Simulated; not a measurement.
# Sb5Ru3: one candidate of a structure search, part 4 of 4

Aim: relax a trial structure of Sb5Ru3 and see where it ends.

DFT PBE, scalar-relativistic, plane waves, PAW. The steps go on from the part before.

### Step 5. Full relaxation

The end of the coarse run is made exact in the group found at a tolerance of 0.06 Å and reduced to its primitive cell.

input.yaml reads:

```yaml
crystal:
  lattice:
    - [5.5793258219, 0.0, 0.0]
    - [0.0, 5.5793258219, 0.0]
    - [0.0, 0.0, 5.5793258219]
  atoms:
    - { symbol: Sb, position: [0.0, 0.5, 0.5] }
    - { symbol: Sb, position: [0.5, 0.0, 0.5] }
    - { symbol: Sb, position: [0.5, 0.5, 0.0] }
    - { symbol: Sb, position: [0.5, 0.5, 0.5] }
    - { symbol: Sb, position: [0.0, 0.0, 0.0] }
    - { symbol: Ru, position: [0.5, 0.0, 0.0] }
    - { symbol: Ru, position: [0.0, 0.5, 0.0] }
    - { symbol: Ru, position: [0.0, 0.0, 0.5] }
basis:
  ecutwfc: 420
kpoints:
  mp_grid: { grid: [8, 8, 8] }
hamiltonian:
  xc: pbe
scf:
  occupations: { method: gaussian, width: 0.1 }
output:
  forces: true
  stress: true
  eigenvalues: true
  write_density: true
  write_potential: true
  elf: true
  volumetric_format: npy
relax:
  adjacent_minimum: "off"
  f_tol: 0.01
  max_steps: 80
  cell: { stress_tol: 0.05 }
```

Run with:

```
> dft run input.yaml --threads 1 --pin off --max-ram 2560MiB --backend cpu --events-out ev --progress --plain --runs-dir out
```

Output:

```text
Warning: RAYON_NUM_THREADS=1 ignored (pool sized by the plan → 1); use --threads N
Engine: dft, x86_64-unknown-linux-gnu
Pseudopotentials: kind: paw
Pseudopotential: Sb, paw, valence charge 15, recommended cutoff 420 eV (normal), Sb.paw
Pseudopotential: Ru, paw, valence charge 16, recommended cutoff 420 eV (normal), Ru.paw
Functional definition: PBE
  parameter kappa = 0.804
  parameter beta = 0.06672455060314922
  exchange = pbe_x(kappa = kappa, mu = beta*pi^2/3)
  correlation = pbe_c(beta = beta)
Crystal: 8 atoms, lattice volume = 173.678 Å³
Basis set: ecut = 420 eV, 3407 PW (Γ), exchange–correlation on 80×80×80 points (8 copies of the dense FFT grid, shifted against one another)
Bands: 74, of which v1, the nominal top of the filled ones, is band 62 counted from 1 (61 counted from 0)
Symmetry: 48 space group operations
Space group: Pm-3m (ITA 221), of the structure as read, at distance tolerance 5.6e-5 Å
k-points: 35 of 512
Non-local potential: Sb, projectors of the file, l = 0: 2, l = 1: 2, l = 2: 2, l = 3: 2
Non-local potential: Ru, projectors of the file, l = 0: 3, l = 1: 2, l = 2: 2, l = 3: 1
PAW form: soft (Blöchl's): semilocal exchange-correlation on the pseudo side does not see the compensation charge
PAW one-centre angular grid: Sb, 590 points (default); XC on 64 Gauss nodes
PAW one-centre angular grid: Ru, 590 points (default); XC on 64 Gauss nodes
Initial density: superposition of atomic densities (neutral atoms: chi_scale 0, normalization atom), corrected by the library's trained network
Initial wavefunctions: pseudopotential atomic-orbital guess
Functional: x = pbe(κ = 0.804, μ = 0.2195149727645171), c = pbe(β = 0.06672455060314922)
SCF iter   1: F=—  HF=-50054.230398 eV  |F-HF|=—  |Δ(HF+E_count)|=         —  Δρ=3.08e-3  dr2=3.92e-2  ethr=1.77e-3  ⟨swp⟩=6.1  Hψ=9719  notcnv=0  defer=3
preconditioner: auto → Kerker (q_TF=auto, 2.576 Å⁻¹)  [metal: Δε(μ)=0.014 eV  Ē_g=6.627 eV  σ=0.100 eV  W_gap=0.08  n_scr=56 (ndim 8)  ℏωp=19.7 eV  f_vac=0.000  D(μ)=10.21/eV (n_scr^D=92)]
SCF iter   2: F=—  HF=-50054.227631 eV  |F-HF|=—  |Δ(HF+E_count)|=   2.77e-3  Δρ=1.81e-3  dr2=1.90e-2  ethr=3.19e-5  ⟨swp⟩=1.5  Hψ=3090  notcnv=0  defer=8
SCF iter   3: F=—  HF=-50054.224554 eV  |F-HF|=—  |Δ(HF+E_count)|=   3.08e-3  Δρ=4.16e-4  dr2=4.68e-4  ethr=1.54e-5  ⟨swp⟩=2.0  Hψ=2886  notcnv=0  defer=8
SCF iter   4: F=—  HF=-50054.224486 eV  |F-HF|=—  |Δ(HF+E_count)|=   6.76e-5  Δρ=1.44e-4  dr2=3.50e-5  ethr=3.80e-7  ⟨swp⟩=2.0  Hψ=4171  notcnv=0  defer=8
SCF iter   5: F=—  HF=-50054.224619 eV  |F-HF|=—  |Δ(HF+E_count)|=   1.32e-4  Δρ=4.40e-5  dr2=3.73e-6  ethr=2.84e-8  ⟨swp⟩=2.1  Hψ=3673  notcnv=0  defer=8
SCF iter   6: F=—  HF=-50054.224620 eV  |F-HF|=—  |Δ(HF+E_count)|=   6.17e-7  Δρ=1.10e-5  dr2=2.04e-7  ethr=3.03e-9  ⟨swp⟩=2.0  Hψ=3213  notcnv=0  defer=8
SCF iter   7: F=-50054.224620 eV  HF=-50054.224620 eV  |F-HF|=1.57e-8  |Δ(HF+E_count)|=   4.15e-8  Δρ=3.24e-6  dr2=2.37e-8  ethr=8.13e-11  ⟨swp⟩=13.7  Hψ=17812  notcnv=0
SCF 1 converged in 7 iterations: F = -50054.224620 eV  dr2 = 2.37e-8
relax step   1: F+E_penalty+E_count = -50054.22461956 eV  Δ(F+E_penalty+E_count) = +0.000e0 eV  max|allowed force component| = 6.574e-29 eV/Å  Δτ_max = 0.0000 Å  P = +0.427 GPa  Ω = 173.678 Å³  (7 SCF iters, dr2 threshold 1.00e-7 eV, accepted)
Crystal: 8 atoms, lattice volume = 175.786 Å³
Initial density: handed on by an earlier stage of this run
Initial wavefunctions: those handed on with the density
iter 1 solved again at ethr=1.57e-7 eV; its pass at ethr=3.10e-3 eV (dr2=1.93e-4 eV) is discarded
SCF iter   1: F=—  HF=-50054.220995 eV  |F-HF|=—  |Δ(HF+E_count)|=         —  Δρ=4.32e-4  dr2=2.07e-4  ethr=1.57e-7  ⟨swp⟩=2.9  Hψ=13781  notcnv=0
preconditioner: auto → Kerker (q_TF=auto, 2.571 Å⁻¹)  [metal: Δε(μ)=0.009 eV  Ē_g=6.557 eV  σ=0.100 eV  W_gap=0.05  n_scr=56 (ndim 8)  ℏωp=19.6 eV  f_vac=0.000  D(μ)=10.23/eV (n_scr^D=92)]
SCF iter   2: F=—  HF=-50054.221156 eV  |F-HF|=—  |Δ(HF+E_count)|=   1.61e-4  Δρ=2.52e-4  dr2=7.64e-5  ethr=1.57e-7  ⟨swp⟩=1.0  Hψ=2591  notcnv=0
SCF iter   3: F=—  HF=-50054.221171 eV  |F-HF|=—  |Δ(HF+E_count)|=   1.47e-5  Δρ=5.01e-5  dr2=7.08e-6  ethr=6.21e-8  ⟨swp⟩=2.0  Hψ=3217  notcnv=0
iter 4 did not close the SCF: its close was put off for the readings that it lacked (scf_convergence_deferred on its scf_iter line)
SCF iter   4: F=-50054.221172 eV  HF=-50054.221172 eV  |F-HF|=9.53e-9  |Δ(HF+E_count)|=   1.13e-6  Δρ=1.12e-5  dr2=2.64e-7  ethr=5.76e-9  ⟨swp⟩=2.0  Hψ=3237  notcnv=0
iter 5 did not close the SCF: its close was put off for the readings that it lacked (scf_convergence_deferred on its scf_iter line)
SCF iter   5: F=-50054.221172 eV  HF=-50054.221172 eV  |F-HF|=8.08e-9  |Δ(HF+E_count)|=   7.22e-8  Δρ=3.04e-6  dr2=1.85e-8  ethr=2.15e-10  ⟨swp⟩=2.0  Hψ=3432  notcnv=0
SCF iter   6: F=-50054.221172 eV  HF=-50054.221172 eV  |F-HF|=1.54e-9  |Δ(HF+E_count)|=   1.51e-9  Δρ=9.23e-7  dr2=2.80e-9  ethr=1.51e-11  ⟨swp⟩=6.2  Hψ=15474  notcnv=0
SCF 2 converged in 6 iterations: F = -50054.221172 eV  dr2 = 2.80e-9
relax step   2: F+E_penalty+E_count = -50054.22117224 eV  Δ(F+E_penalty+E_count) = +3.447e-3 eV  max|allowed force component| = 2.021e-29 eV/Å  Δτ_max = 0.0000 Å  P = -0.825 GPa  Ω = 175.786 Å³  energy of the carried Pulay correction = -7.295e-4 eV  (6 SCF iters, dr2 threshold 4.55e-7 eV, rejected (line search))
Crystal: 8 atoms, lattice volume = 174.391 Å³
iter 1 solved again at ethr=1.55e-7 eV; its pass at ethr=3.10e-3 eV (dr2=1.91e-4 eV) is discarded
SCF iter   1: F=—  HF=-50054.225156 eV  |F-HF|=—  |Δ(HF+E_count)|=         —  Δρ=2.86e-4  dr2=9.00e-5  ethr=1.55e-7  ⟨swp⟩=3.0  Hψ=12136  notcnv=0
preconditioner: auto → Kerker (q_TF=auto, 2.574 Å⁻¹)  [metal: Δε(μ)=0.013 eV  Ē_g=6.603 eV  σ=0.100 eV  W_gap=0.07  n_scr=56 (ndim 8)  ℏωp=19.7 eV  f_vac=0.000  D(μ)=10.07/eV (n_scr^D=92)]
SCF iter   2: F=—  HF=-50054.225299 eV  |F-HF|=—  |Δ(HF+E_count)|=   1.43e-4  Δρ=1.66e-4  dr2=3.22e-5  ethr=7.32e-8  ⟨swp⟩=1.0  Hψ=2592  notcnv=0
SCF iter   3: F=—  HF=-50054.225305 eV  |F-HF|=—  |Δ(HF+E_count)|=   5.55e-6  Δρ=3.33e-5  dr2=2.98e-6  ethr=2.62e-8  ⟨swp⟩=2.0  Hψ=3159  notcnv=0
SCF iter   4: F=—  HF=-50054.225303 eV  |F-HF|=—  |Δ(HF+E_count)|=   2.30e-6  Δρ=7.35e-6  dr2=1.46e-7  ethr=2.42e-9  ⟨swp⟩=2.0  Hψ=3198  notcnv=0
SCF iter   5: F=—  HF=-50054.225303 eV  |F-HF|=—  |Δ(HF+E_count)|=   2.85e-8  Δρ=1.98e-6  dr2=7.68e-9  ethr=1.19e-10  ⟨swp⟩=2.0  Hψ=3394  notcnv=0
SCF iter   6: F=—  HF=-50054.225303 eV  |F-HF|=—  |Δ(HF+E_count)|=  3.42e-10  Δρ=6.67e-7  dr2=1.34e-9  ethr=6.25e-12  ⟨swp⟩=2.0  Hψ=4040  notcnv=0
SCF iter   7: F=-50054.225303 eV  HF=-50054.225303 eV  |F-HF|=2.18e-11  |Δ(HF+E_count)|=  2.33e-10  Δρ=1.62e-7  dr2=4.92e-11  ethr=1.00e-12  ⟨swp⟩=5.1  Hψ=13529  notcnv=0
SCF 3 converged in 7 iterations: F = -50054.225303 eV  dr2 = 4.92e-11
relax step   3: F+E_penalty+E_count = -50054.22530260 eV  Δ(F+E_penalty+E_count) = -6.830e-4 eV  max|allowed force component| = 2.991e-29 eV/Å  Δτ_max = 0.0000 Å  P = -0.007 GPa  Ω = 174.391 Å³  energy of the carried Pulay correction = -2.478e-4 eV  (7 SCF iters, accepted)
Initial wavefunctions: pseudopotential atomic-orbital guess (no wavefunctions were taken with the density)
iter 1 solved again at ethr=1.87e-7 eV; its pass at ethr=3.10e-3 eV (dr2=2.30e-4 eV) is discarded
SCF iter   1: F=—  HF=-50054.225380 eV  |F-HF|=—  |Δ(HF+E_count)|=         —  Δρ=6.08e-6  dr2=1.06e-8  ethr=1.87e-7  ⟨swp⟩=3.1  Hψ=16819  notcnv=0
eigensolver tolerance schedule: the retry pair's looser diagonalisation over-reported the residual by 21652.77 of it (diagonalisation noise at an unbounded share of the residual, at the tolerance the schedule requests for it); recorded, not acted on — ethr = c·dr2/N_el stays at c = 1.0e-1
preconditioner: auto → Kerker (q_TF=auto, 2.574 Å⁻¹)  [metal: Δε(μ)=0.012 eV  Ē_g=6.603 eV  σ=0.100 eV  W_gap=0.07  n_scr=56 (ndim 8)  ℏωp=19.7 eV  f_vac=0.000  D(μ)=10.07/eV (n_scr^D=92)]
SCF iter   2: F=—  HF=-50054.225517 eV  |F-HF|=—  |Δ(HF+E_count)|=   1.37e-4  Δρ=3.22e-6  dr2=2.52e-9  ethr=8.62e-12  ⟨swp⟩=3.3  Hψ=6364  notcnv=0
SCF iter   3: F=—  HF=-50054.225517 eV  |F-HF|=—  |Δ(HF+E_count)|=   3.38e-9  Δρ=4.22e-7  dr2=1.06e-10  ethr=2.05e-12  ⟨swp⟩=2.0  Hψ=4743  notcnv=0
iter 4 did not close the SCF: its close was put off for the readings that it lacked (scf_convergence_deferred on its scf_iter line)
SCF iter   4: F=-50054.225517 eV  HF=-50054.225517 eV  |F-HF|=2.18e-11  |Δ(HF+E_count)|=  5.82e-11  Δρ=6.81e-8  dr2=5.28e-12  ethr=1.00e-12  ⟨swp⟩=1.0  Hψ=2590  notcnv=0
iter 5 did not close the SCF: its close was put off for the readings that it lacked (scf_convergence_deferred on its scf_iter line)
SCF iter   5: F=-50054.225517 eV  HF=-50054.225517 eV  |F-HF|=1.46e-11  |Δ(HF+E_count)|=  1.46e-11  Δρ=1.46e-8  dr2=4.89e-13  ethr=1.00e-12  ⟨swp⟩=1.0  Hψ=2590  notcnv=0
iter 6 did not close the SCF: its close was put off for the readings that it lacked (scf_convergence_deferred on its scf_iter line)
SCF iter   6: F=-50054.225517 eV  HF=-50054.225517 eV  |F-HF|=0.00e0  |Δ(HF+E_count)|=  1.46e-11  Δρ=4.69e-9  dr2=6.77e-14  ethr=1.00e-12  ⟨swp⟩=1.0  Hψ=2590  notcnv=0
iter 7 did not close the SCF: its close was put off for the readings that it lacked (scf_convergence_deferred on its scf_iter line)
SCF iter   7: F=-50054.225517 eV  HF=-50054.225517 eV  |F-HF|=1.46e-11  |Δ(HF+E_count)|=    0.00e0  Δρ=1.37e-9  dr2=2.84e-15  ethr=1.00e-12  ⟨swp⟩=1.0  Hψ=2590  notcnv=0
SCF iter   8: F=-50054.225517 eV  HF=-50054.225517 eV  |F-HF|=1.46e-11  |Δ(HF+E_count)|=    0.00e0  Δρ=4.86e-10  dr2=3.01e-16  ethr=1.00e-12  ⟨swp⟩=3.0  Hψ=7895  notcnv=0
SCF 4 converged in 8 iterations: F = -50054.225517 eV  dr2 = 3.01e-16
relax step   4: F+E_penalty+E_count = -50054.22551698 eV  Δ(F+E_penalty+E_count) = -2.144e-4 eV  max|allowed force component| = 2.140e-29 eV/Å  Δτ_max = 0.0000 Å  P = -0.008 GPa  Ω = 174.391 Å³  stress off target by 7.73e-3 GPa  SCF on the basis re-selected at this cell (its energy is not comparable with the rows above)  (8 SCF iters)
basis re-selected at this cell: Δ(F+E_penalty+E_count) = -2.144e-4 eV, ΔP = -0.001 GPa vs the last step (what re-selecting the basis moved, of the pressure what is left beyond the Pulay correction that the steps carried, after the strain that the cell walked since its last selection, with what the two solves' SCF thresholds leave and, on support functions, any second-order correction that the steps lacked; it is no measure of the basis error at this ecutwfc). This SCF's stress stands 7.73e-3 GPa from its target on what of the cell is left free (relax.cell.stress_tol is 5.00e-2 GPa) and its largest allowed force component is 2.14e-29 eV/Å (relax.f_tol is 1.00e-2 eV/Å): within both
SCF converged after 8 iterations
Free energy (F): -50054.225517 eV
Harris-Foulkes:  -50054.225517 eV  (|F-HF|=1.46e-11)
Internal energy: -50054.175156 eV  (E = F + TS)
E sigma→0 (E₀):  -50054.200337 eV
Entropy (-TS):   -0.050361 eV (-6.295 meV/atom)
Fermi energy:    14.024783 eV
--- Per-component energies (eV) ---
  E_band       = -1090.045902
  E_kinetic    = 2590.530206
  E_local      = -12082.478417  (includes V_loc(G=0)·N_el)
  E_nonlocal   = 2860.552712
  E_hartree    = 4949.384992
  E_xc         = -1262.363344
  E_vxc        = -1197.255509  (∫ρ·V_xc dr)
  E_paw        = -33273.198734  (= ΣΔE_a)
  E_vpaw       = -3160.164347  (= ΣTr[D̂ρ^β])
  E_aug_tail   = -0.000533  (compensation charges beyond the density's cutoff)
  E_ewald      = -13836.602039
  E_smearing   = -0.050361  (= −TS)
  E_closure    = 0.000000  (closes the sum)
  Σ components = -50054.225517   (vs F -50054.225517, Δ=0.00e0)
--- Forces (eV/Å), atoms counted from 1 ---
  atom   1  Sb     0.00000000     0.00000000     0.00000000
  atom   2  Sb     0.00000000     0.00000000     0.00000000
  atom   3  Sb     0.00000000    -0.00000000    -0.00000000
  atom   4  Sb     0.00000000     0.00000000    -0.00000000
  atom   5  Sb     0.00000000     0.00000000     0.00000000
  atom   6  Ru     0.00000000     0.00000000    -0.00000000
  atom   7  Ru    -0.00000000     0.00000000    -0.00000000
  atom   8  Ru     0.00000000    -0.00000000    -0.00000000
  max |Σ_I F_I| component: 3.08e-29 eV/Å
--- Stress (GPa, compression-positive) ---
       -0.007730      -0.000000      -0.000000
       -0.000000      -0.007730       0.000000
       -0.000000       0.000000      -0.007730
  P = ⅓ Tr σ = -0.0077 GPa (-0.077 kbar)
--- Band table (eV; the first three rows and the last of 35) ---
  k-point 0: bands = ["-57.6327", "-57.6321", "-57.6321", "-27.7475", "-27.7475", "-27.7475", "-27.6596", "-27.6596", "-27.6596", "-27.6587", "-27.6587", "-27.6587", "-15.5141", "-15.5141", "-15.3575", "-15.3575", "-15.3575", "-15.0810", "-15.0810", "-15.0459", "-15.0459", "-15.0459", "-15.0287", "-14.9278", "-14.9278", "-14.9278", "-14.9225", "-14.9225", "-14.9225", "-14.8746", "-14.8746", "-14.8653", "-14.8636", "-14.8636", "-14.8361", "-14.8361", "-14.8361", "1.1449", "4.2278", "4.8339", "4.8339", "8.0213", "8.3612", "8.3612", "8.3612", "11.7209", "11.7209", "11.7209", "11.9403", "11.9403", "11.9403", "12.8854", "12.8854", "12.9744", "12.9744", "12.9744", "12.9951", "12.9951", "12.9951", "13.2361", "13.8106", "13.8106", "13.8106", "14.1217", "14.1217", "15.1799", "15.1799", "15.1799", "15.4176", "16.6307", "16.6307", "19.5802", "19.5807", "19.5807"]
  k-point 1: bands = ["-57.6327", "-57.6321", "-57.6321", "-27.7478", "-27.7475", "-27.7475", "-27.6599", "-27.6596", "-27.6596", "-27.6590", "-27.6588", "-27.6588", "-15.5140", "-15.5036", "-15.3575", "-15.3557", "-15.3557", "-15.0810", "-15.0800", "-15.0459", "-15.0458", "-15.0458", "-15.0277", "-14.9288", "-14.9288", "-14.9278", "-14.9234", "-14.9234", "-14.9225", "-14.8788", "-14.8738", "-14.8702", "-14.8649", "-14.8636", "-14.8361", "-14.8361", "-14.8361", "1.2034", "4.2158", "4.7019", "4.8718", "7.5801", "8.3863", "8.3863", "9.0313", "11.4414", "11.4414", "11.5657", "11.9614", "12.0789", "12.0789", "12.2728", "12.6185", "12.9264", "12.9462", "12.9994", "12.9994", "13.0224", "13.0224", "13.5861", "13.8106", "13.9079", "13.9079", "14.1508", "14.2838", "15.1622", "15.1622", "15.2437", "15.5451", "16.8310", "17.1468", "19.5437", "19.7135", "19.7135"]
  k-point 2: bands = ["-57.6326", "-57.6321", "-57.6320", "-27.7483", "-27.7475", "-27.7475", "-27.6606", "-27.6597", "-27.6595", "-27.6595", "-27.6589", "-27.6589", "-15.5139", "-15.4767", "-15.3574", "-15.3514", "-15.3514", "-15.0810", "-15.0773", "-15.0459", "-15.0455", "-15.0455", "-15.0246", "-14.9323", "-14.9323", "-14.9278", "-14.9244", "-14.9244", "-14.9225", "-14.9076", "-14.8723", "-14.8699", "-14.8641", "-14.8635", "-14.8362", "-14.8362", "-14.8362", "1.3658", "3.9814", "4.6035", "4.9683", "7.2645", "8.4514", "8.4514", "9.6998", "11.0770", "11.0770", "11.4541", "11.4598", "12.0179", "12.0945", "12.0945", "12.2294", "12.8727", "12.9355", "12.9891", "12.9891", "13.1774", "13.1774", "13.7335", "13.8106", "14.1478", "14.1478", "14.1903", "14.4809", "15.0982", "15.0982", "15.3196", "15.7934", "17.5717", "18.4245", "18.7234", "19.4606", "20.1072"]
  k-point 34: bands = ["-57.6322", "-57.6322", "-57.6322", "-27.7573", "-27.7451", "-27.7451", "-27.6653", "-27.6653", "-27.6653", "-27.6572", "-27.6572", "-27.6572", "-15.3771", "-15.3771", "-15.3324", "-15.3324", "-15.3324", "-15.0699", "-15.0699", "-15.0451", "-15.0451", "-15.0451", "-15.0105", "-15.0105", "-15.0105", "-14.9396", "-14.9396", "-14.9396", "-14.9366", "-14.9366", "-14.9366", "-14.8590", "-14.8590", "-14.8590", "-14.8391", "-14.8342", "-14.8342", "2.9109", "4.2122", "4.2122", "4.2122", "4.8739", "8.5632", "8.5632", "8.5632", "10.8840", "10.8840", "10.8840", "10.9353", "10.9353", "10.9353", "12.3431", "12.4586", "12.4586", "13.4746", "13.4746", "13.4746", "13.8404", "13.8404", "13.8404", "14.5058", "14.5058", "14.5058", "15.0942", "15.0942", "18.3885", "18.4077", "18.6129", "18.6129", "18.6129", "18.6839", "18.6839", "18.6839", "19.1259"]
--- Relaxed structure (3 steps of the walk, 2 accepted, 1 SCFs on fresh bases) ---
  F+E_penalty+E_count = -50054.22551698 eV   max|allowed force component| = 2.140e-29 eV/Å   (the final SCF, on the basis selected at the relaxed cell)
  cell:  # Å, volume = 174.3913 Å³
    - [5.5869522944478955, -1.6049416203226962e-34, 0.0]
    - [1.6049416203226962e-34, 5.5869522944478955, 0.0]
    - [1.2839532962581572e-34, 0.0, 5.5869522944478955]
  atoms:
    - { symbol: Sb, position: [-9.058707885150625e-46, 0.5, 0.5] }
    - { symbol: Sb, position: [0.5, 1.5694474377661373e-47, 0.5] }
    - { symbol: Sb, position: [0.5, 0.5, -1.4389323563697095e-47] }
    - { symbol: Sb, position: [0.5, 0.5, 0.5] }
    - { symbol: Sb, position: [-1.0733127258194058e-45, 4.709233166300866e-47, 6.933037717054052e-47] }
    - { symbol: Ru, position: [0.5, -8.895495508128846e-47, -4.57842113390362e-47] }
    - { symbol: Ru, position: [-2.0210377631833147e-46, 0.5, -4.57842113390362e-47] }
    - { symbol: Ru, position: [-1.1053485735057284e-46, 2.0929925183559414e-47, 0.5] }
```

Run time: 97 s. Hardware: 1 thread of AMD EPYC 7B13 (Zen 3), shared host; peak memory 0.69 GiB.

The steps of the relaxation:

```csv
step,E - E(step 1) (eV/cell),largest force component (eV/Å),pressure (GPa),volume (Å³)
1,0.0000,0.0000,0.43,173.68
2,0.0034,0.0000,-0.82,175.79
3,-0.0007,0.0000,-0.01,174.39
4,-0.0009,0.0000,-0.01,174.39
```

Step 1 is the start. Step 4 repeats the geometry before it on a plane-wave basis chosen anew for that cell, so its energy need not be comparable with the rows above. Step 2 was tried and not accepted.

|  | before | after | change |
| --- | --- | --- | --- |
| a (Å) | 5.579 | 5.587 | +0.1 % |
| b (Å) | 5.579 | 5.587 | +0.1 % |
| c (Å) | 5.579 | 5.587 | +0.1 % |
| volume (Å³/atom) | 21.71 | 21.80 | +0.4 % |
| shortest distance (Å) | 2.790 | 2.793 | +0.1 % |
| space group (0.01 Å) | Pm-3m | Pm-3m | same |

Forces and stress were held to the start's 48 operations: a distortion of lower symmetry was not tested.

Density in a lattice plane of the grid's cell (edges 5.59 and 5.59 Å, at 0.000 of the third edge), which holds Sb and Ru.

Ten even steps from ' ' (0.12 e/Å³) to '@' (23.19 e/Å³):
```
**==..            ..::------::..            ..==
....                ....::....                ..
                                                
                                                
                                                
                                                
                                                
::....                ......                ....
----::..            ..==**==..            ..::--
====::..            --##@@##--            ..::==
----::..            ..==**==..            ..::--
::....                ......                ....
                                                
                                                
                                                
                                                
                                                
....                ....::....                ..
**==..            ..::------::..            ..==
@@##--            ..::======::..            --##
```
Columns run along the first of these edges and rows up along the second, over one cell in 24 and 20 even steps from the bottom left corner. Atoms in the plane (fractional): Sb at (0.50, 0.50), Sb at (1.00, 0.00), Ru at (0.50, 1.00), Ru at (1.00, 0.50).

ELF in the same plane.

Ten even steps from '0' (0.00) to '9' (0.64):
```
001456534798689743565410
123556533689998633565532
455566433445554433466555
666654333333333333345666
665543334566666543334556
333333356777777765333333
555433467655555676433455
999633576532123567533699
689743675410001457634798
259743675300000357634795
689743675410001457634798
999633576532123567533699
555433467655555676433455
333333356777777765333333
665543334566666543334556
666654333333333333345666
455566433445554433466555
123556533689998633565532
001456534798689743565410
000356634795259743665300
```
Columns run along the first of these edges and rows up along the second, over one cell in 24 and 20 even steps from the bottom left corner. Atoms in the plane (fractional): Sb at (0.50, 0.50), Sb at (1.00, 0.00), Ru at (0.50, 1.00), Ru at (1.00, 0.50).

Both are smooth fields of the valence electrons: close to the nuclei they are not physical.

Maxima of ELF outside the ion cores: 0.59 on the Sb–Sb line, 1.4 Å from Sb; 0.49 on the Sb–Ru line, 1.3 Å from Sb.

### Step 6. Outcome

The summary covers parts 1 to 4. Changes of volume or cell count from the first structure of part 1.

```
                              quantity                                                                      value
symmetry at the end (tolerance 0.05 Å)                                                space group Pm-3m (No. 221)
                     conventional cell  a = 5.587 Å, b = 5.587 Å, c = 5.587 Å, α = 90.00°, β = 90.00°, γ = 90.00°
                                volume                                                              21.80 Å³/atom
              energy over the elements                                                              +0.54 eV/atom
                       gap on the mesh                                                               none (metal)
```

In words: The space group Pm-3m (No. 221) is kept, and the volume per atom shrinks by 12.1 % from the first guess. The formation energy is positive, so the separate elements lie lower. No finished test with a distortion of lower symmetry is shown, so the end may be a saddle point. Spin-orbit coupling is left out for Sb. Other magnetic orders were not searched.
